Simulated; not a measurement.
**BaBAuS4: forces, levels, charges and fields**

Computed, not measured: unnamed code, DFT, r2SCAN, no spin polarisation, plane waves, PAW.

### Step 1. Geometry

Cell: a = 6.035 Å, b = 8.066 Å, c = 7.170 Å, α = 80.25°, β = 91.30°, γ = 112.11°. Nearest neighbours (Å) of the first eight atoms: Au1: 3 S at 2.40 to 2.68; Au2: 3 S at 2.41 to 2.51; Ba3: 9 S at 3.15 to 3.29; Ba4: 9 S at 3.08 to 3.31; S5: 1 Au at 2.54, 3 Ba at 3.08 to 3.22; S6: 1 Au at 2.46, 3 Ba at 3.16 to 3.24; S7: 1 B at 1.75; S8: 1 B at 1.68.

Its coordinates follow in the input file.

The cell carries a charge of +2 e on a uniform background.

The run starts from a saved solution of this cell (checkpoint.read), perhaps found on another mesh.

### Step 2. Self-consistent run

The input, input.yaml:

```yaml
crystal:
  lattice:
    - [-0.00837428, 6.03493195, 0.0675707]
    - [7.4759426, -3.027514, 0.10654674]
    - [1.37722657, -0.08214774, -7.03630547]
  atoms:
    - { symbol: Au, position: [0.4422, 0.910037, 0.245914] }
    - { symbol: Au, position: [0.559478, 0.10041, 0.763626] }
    - { symbol: Ba, position: [0.819124, 0.634314, 0.703732] }
    - { symbol: Ba, position: [0.187815, 0.373862, 0.312244] }
    - { symbol: S, position: [0.33563, 0.679095, 0.550899] }
    - { symbol: S, position: [0.658452, 0.317998, 0.46348] }
    - { symbol: S, position: [0.982624, 0.930638, 0.32611] }
    - { symbol: S, position: [0.023834, 0.074329, 0.678333] }
    - { symbol: S, position: [0.59947, 0.71261, 0.057812] }
    - { symbol: S, position: [0.886554, 0.270896, 0.939672] }
    - { symbol: S, position: [0.406475, 0.283433, 0.938998] }
    - { symbol: S, position: [0.124372, 0.732753, 0.069893] }
    - { symbol: B, position: [0.884123, 0.791633, 0.154162] }
    - { symbol: B, position: [0.104657, 0.190628, 0.858232] }
kpoints:
  mp_grid: { grid: [3, 3, 3], shift: [0.0, 0.0, 0.5] }
magnetization:
  spin_polarized: false
scf:
  occupations: { method: fermi_dirac }
  lower_state_search: "off"
  max_iter: 200
hamiltonian:
  pseudopotentials: { kind: paw }
  xc: r2scan
total_charge: 2
basis:
  ecutwfc: 500
  fft_grid_basis: typed
output:
  forces: true
  stress: true
  eigenvalues: true
  populations: true
  elf: true
  write_potential: true
  volumetric_format: npy
  dos:
    e_range: [-12, 8]
    de: 0.05
    projected: { site_lists: { Au: [Au], B: [B], Ba: [Ba], S: [S] } }
checkpoint:
  read: saved_state
```

Q: Estimate wall time and peak memory on 1 thread of an x86-64 CPU, shared host.

About 2 min, with a peak of 1.2 GiB.
